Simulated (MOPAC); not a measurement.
# B2PH3ClF (SMILES BPB(F)Cl) at PM7-HH

Aim: the adiabatic ionisation energy of B2PH3ClF at PM7-HH, from 2 runs. 

Program for the calculation: MOPAC 23.2.5.

8 further runs of the same task are left out: 8 set aside as unsound or not needed.

### Step 1. The structure to begin with

B2PH3ClF: 8 atoms, total charge 0, spin state singlet. SMILES: `BPB(F)Cl`. All atoms were displaced at random from a relaxed shape. The run starts from this shape.

Bond lengths: B1–P2 1.820 Å, P2–B3 1.876 Å, B3–F4 1.289 Å, B3–Cl5 1.765 Å, B1–H6 1.211 Å, B1–H7 1.177 Å, P2–H8 1.397 Å. Angles: B1–P2–B3 111.6°, P2–B3–F4 120.6°, P2–B3–Cl5 120.9°, F4–B3–Cl5 118.5°, B1–P2–H8 112.6°, B3–P2–H8 106.2°, P2–B1–H6 119.6°, P2–B1–H7 120.8°, H6–B1–H7 119.4°.

### Step 2. A structure relaxation at PM7-HH

run.mop reads:

```
GNORM=0.05 EF PRECISE CYCLES=300 DISP MULLIK PM7-HH THREADS=1 AUX(PRECISION=6)
PM7-HH optimise

B     -0.155083     0.429978     1.481823
P      0.130256    -0.857210     0.226976
B      0.345784    -0.117412    -1.483605
F     -0.191669    -0.677304    -2.512508
Cl     1.345491     1.315746    -1.730348
H     -0.866546     0.192105     2.432061
H      0.417764     1.456790     1.431854
H     -0.933770    -1.756846     0.130694
```

Launch:

```sh
mopac run.mop
```

run.out:

```text
MOPAC v23.2.5
PM7-HH CALCULATION RESULTS
[...]
 *  GNORM      - EXIT WHEN GRADIENT NORM DROPS BELOW 0.050
[...]
           Empirical Formula: H3 B2 P F Cl  =     8 atoms
      MOLECULAR POINT GROUP   :   C1
[...]
 CYCLE:     1 TIME:   0.004 TIME LEFT:  2.00D  GRAD.:   121.230 HEAT: -73.63170
[...]
 CYCLE:    44 TIME:   0.004 TIME LEFT:  2.00D  GRAD.:     0.030 HEAT: -94.27041
[...]
     SCF FIELD WAS ACHIEVED
[...]
                              SUM =        -94.27041 KCAL/MOL = FINAL HEAT OF FORMATION
          TOTAL ENERGY            =      -1063.35739 EV
          ELECTRONIC ENERGY       =      -2448.62516 EV
          CORE-CORE REPULSION     =       1385.26776 EV
          COSMO AREA              =        134.88 SQUARE ANGSTROMS
          COSMO VOLUME            =        122.36 CUBIC ANGSTROMS
          GRADIENT NORM           =          0.02982          =       0.01054 PER ATOM
          IONIZATION POTENTIAL    =         10.393164 EV
          HOMO LUMO ENERGIES (EV) =        -10.393 -2.943
          NO. OF FILLED LEVELS    =         14
          MOLECULAR WEIGHT        =        110.0689         POINT GROUP:  Cs
[...]
                             CARTESIAN COORDINATES
   1    B       -0.054567557     0.277744227     1.800468190
   2    P       -0.276478031    -0.629356260     0.219287996
   3    B        0.432816261    -0.024304854    -1.602740838
   4    F        0.116469888    -0.879375156    -2.541149247
   5   Cl        1.319978889     1.375332873    -1.958898227
   6    H       -0.469946558    -0.078493949     2.860443465
   7    H        0.530469735     1.313071225     1.900708660
   8    H       -0.989038850    -1.888100553     0.102541952
           Empirical Formula: H3 B2 P F Cl  =     8 atoms
      MOLECULAR POINT GROUP   :   Cs
[...]
              NET ATOMIC CHARGES AND DIPOLE CONTRIBUTIONS
  ATOM NO.   TYPE          CHARGE      No. of ELECS.   s-Pop       p-Pop       d-Pop
    1          B          -0.105843        3.1058     0.70099     2.40486
    2          P          -0.613746        5.6137     1.70103     3.86099     0.05173
    3          B           0.467994        2.5320     0.71326     1.81875
    4          F          -0.222275        7.2223     1.94105     5.28123
    5         Cl          -0.008865        7.0089     1.98535     5.01625     0.00727
    6          H           0.122614        0.8774     0.87739
    7          H           0.123014        0.8770     0.87699
    8          H           0.237106        0.7629     0.76289
 DIPOLE           X         Y         Z       TOTAL
 POINT-CHG.     0.545     1.119     0.556     1.364
 HYBRID        -0.506    -1.114    -0.739     1.429
 SUM            0.040     0.005    -0.183     0.187
[...]
 * JOB ENDED NORMALLY *
[...]
```

Run time: 0.14 s. Hardware: 1 thread of Intel Xeon 6975P-C (Granite Rapids), shared host.

Steps, from the record of the run:

| step | energy from the first frame kept (eV) | largest force (eV/Å) |
| --- | --- | --- |
| 0 | 0.0000 | 3.8525 |
| 2 | -0.4811 | 2.0189 |
| 4 | -0.5669 | 1.4568 |
| 6 | -0.6751 | 0.5006 |
| 8 | -0.7245 | 0.5344 |
| 10 | -0.7735 | 0.3383 |
| 12 | -0.8267 | 0.3059 |
| 14 | -0.8492 | 0.2031 |
| 16 | -0.8647 | 0.1828 |
| 18 | -0.8755 | 0.1215 |
| 20 | -0.8825 | 0.1477 |
| 22 | -0.8862 | 0.0465 |
| 24 | -0.8872 | 0.0394 |
| 26 | -0.8876 | 0.0407 |
| 28 | -0.8887 | 0.0487 |
| 30 | -0.8913 | 0.0555 |
| 32 | -0.8928 | 0.0217 |
| 34 | -0.8931 | 0.0351 |
| 36 | -0.8938 | 0.0756 |
| 38 | -0.8946 | 0.0192 |
| 40 | -0.8949 | 0.0186 |
| 42 | -0.8950 | 0.0013 |
| 43 | -0.8950 | 0.0011 |

After the run. Bond lengths: B1–P2 1.836 Å, P2–B3 2.047 Å, B3–F4 1.308 Å, B3–Cl5 1.695 Å, B1–H6 1.193 Å, B1–H7 1.193 Å, P2–H8 1.451 Å. Angles: B1–P2–B3 125.4°, P2–B3–F4 111.2°, P2–B3–Cl5 127.8°, F4–B3–Cl5 121.0°, B1–P2–H8 123.9°, B3–P2–H8 110.8°, P2–B1–H6 125.1°, P2–B1–H7 124.1°, H6–B1–H7 110.8°.

### Step 3. The doublet cation: a structure relaxation at PM7-HH

job.mop reads:

```
GNORM=0.05 CYCLES=300 CHARGE=1 DISP PM7-HH AUX(PRECISION=6) THREADS=1
B2ClFH3P, PM7-HH

B -0.054568 1 0.277744 1 1.800468 1
P -0.276478 1 -0.629356 1 0.219288 1
B 0.432816 1 -0.024305 1 -1.602741 1
F 0.116470 1 -0.879375 1 -2.541149 1
Cl 1.319979 1 1.375333 1 -1.958898 1
H -0.469947 1 -0.078494 1 2.860443 1
H 0.530470 1 1.313071 1 1.900709 1
H -0.989039 1 -1.888101 1 0.102542 1
```

Launch:

```sh
mopac job.mop
```

job.out, shortened:

```text
MOPAC v23.2.5
PM7-HH CALCULATION RESULTS
[...]
 *  GNORM      - EXIT WHEN GRADIENT NORM DROPS BELOW 0.050
[...]
           Empirical Formula: H3 B2 P F Cl  =     8 atoms
      MOLECULAR POINT GROUP   :   Cs
[...]
 CYCLE:     1 TIME:   0.008 TIME LEFT:  2.00D  GRAD.:   100.361 HEAT:  141.8500
[...]
 CYCLE:    34 TIME:   0.004 TIME LEFT:  2.00D  GRAD.:     0.049 HEAT:  134.2497
[...]
     SCF FIELD WAS ACHIEVED
[...]
                              SUM =        134.24970 KCAL/MOL = FINAL HEAT OF FORMATION
          TOTAL ENERGY            =      -1053.43411 EV
          ELECTRONIC ENERGY       =      -2416.06019 EV
          CORE-CORE REPULSION     =       1362.62607 EV
          COSMO AREA              =        137.52 SQUARE ANGSTROMS
          COSMO VOLUME            =        124.50 CUBIC ANGSTROMS
          GRADIENT NORM           =          0.04945          =       0.01748 PER ATOM
          IONIZATION POTENTIAL    =         14.826632 EV
          ALPHA SOMO LUMO (EV)    =        -14.827 -6.297
          BETA  SOMO LUMO (EV)    =        -15.431 -9.424
          NO. OF ALPHA ELECTRONS  =         14
          NO. OF BETA  ELECTRONS  =         13
          MOLECULAR WEIGHT        =        110.0689         POINT GROUP:  Cs
[...]
                             CARTESIAN COORDINATES
[...]
              NET ATOMIC CHARGES AND DIPOLE CONTRIBUTIONS
  ATOM NO.   TYPE          CHARGE      No. of ELECS.   s-Pop       p-Pop       d-Pop
    1          B           0.211476        2.7885     0.80887     1.97966
    2          P           0.008677        4.9913     1.77806     3.16864     0.04462
    3          B           0.524928        2.4751     0.72120     1.75387
    4          F          -0.217292        7.2173     1.93955     5.27774
    5         Cl           0.068371        6.9316     1.98644     4.93822     0.00698
    6          H           0.095289        0.9047     0.90471
    7          H           0.089225        0.9108     0.91078
    8          H           0.219326        0.7807     0.78067
 DIPOLE           X         Y         Z       TOTAL
 POINT-CHG.    -1.618    -0.485     6.771     6.979
 HYBRID        -0.504    -1.050    -0.656     1.336
 SUM           -2.122    -1.535     6.116     6.653
[...]
                    (S**2)  =    0.756618
[...]
 * JOB ENDED NORMALLY *
[...]
```

Wall time 0.14 s (1 thread of Intel Xeon 6975P-C (Granite Rapids), shared host).

Step by step:

| step | energy from the first frame kept (eV) | largest force (eV/Å) |
| --- | --- | --- |
| 0 | 0.0000 | 3.2153 |
| 2 | -0.1305 | 2.3593 |
| 4 | -0.2784 | 1.1049 |
| 6 | -0.3209 | 0.1416 |
| 8 | -0.3235 | 0.0689 |
| 10 | -0.3248 | 0.0523 |
| 12 | -0.3257 | 0.0513 |
| 14 | -0.3277 | 0.0765 |
| 16 | -0.3291 | 0.0338 |
| 18 | -0.3295 | 0.0150 |
| 20 | -0.3294 | 0.0144 |
| 22 | -0.3296 | 0.0042 |
| 24 | -0.3296 | 0.0028 |
| 26 | -0.3296 | 0.0030 |
| 28 | -0.3296 | 0.0015 |
| 30 | -0.3296 | 0.0019 |
| 32 | -0.3296 | 0.0013 |
| 33 | -0.3296 | 0.0014 |

After the run. Bond lengths: B1–P2 2.037 Å, P2–B3 2.128 Å, B3–F4 1.298 Å, B3–Cl5 1.670 Å, B1–H6 1.185 Å, B1–H7 1.184 Å, P2–H8 1.472 Å. Angles: B1–P2–B3 128.0°, P2–B3–F4 106.4°, P2–B3–Cl5 127.9°, F4–B3–Cl5 125.7°, B1–P2–H8 119.6°, B3–P2–H8 112.4°, P2–B1–H6 120.0°, P2–B1–H7 120.9°, H6–B1–H7 119.1°.

### Step 4. Outcome

Level: PM7-HH.

| quantity | value |
| --- | --- |
| run 1, PM7-HH: total energy at the end | -39.07766 Eh |
| run 1, PM7-HH: dipole moment | 0.19 D |
| run 1, PM7-HH: HOMO energy | -10.39 eV |
| run 1, PM7-HH: LUMO energy | -2.94 eV |
| run 1, PM7-HH: HOMO–LUMO gap | 7.45 eV |
| run 1, PM7-HH: dispersion energy | -3.08 kJ/mol |
| run 1, PM7-HH: heat of formation | -94.3 kcal/mol |
| doublet cation: total energy at the end | -38.71299 Eh |
| doublet cation: HOMO energy (over α and β) | -14.83 eV |
| doublet cation: LUMO energy (over α and β) | -9.42 eV |
| doublet cation: dispersion energy | -3.37 kJ/mol |
| doublet cation: heat of formation | 134.2 kcal/mol |
| doublet cation: ⟨S²⟩ | 0.757 |
| adiabatic ionisation energy (to the doublet cation, no zero-point term) | 9.910 eV |

**Reading.** The adiabatic ionisation energy (to the doublet cation, no zero-point term) is 9.91 eV (956 kJ/mol). The optimisation (run 1, PM7-HH) took 43 steps and changed the energy by -0.895 eV. Mulliken charges (run 1, PM7-HH) run from -0.59 on P2 to +0.44 on B3. The optimisation (doublet cation) took 33 steps and changed the energy by -0.330 eV.
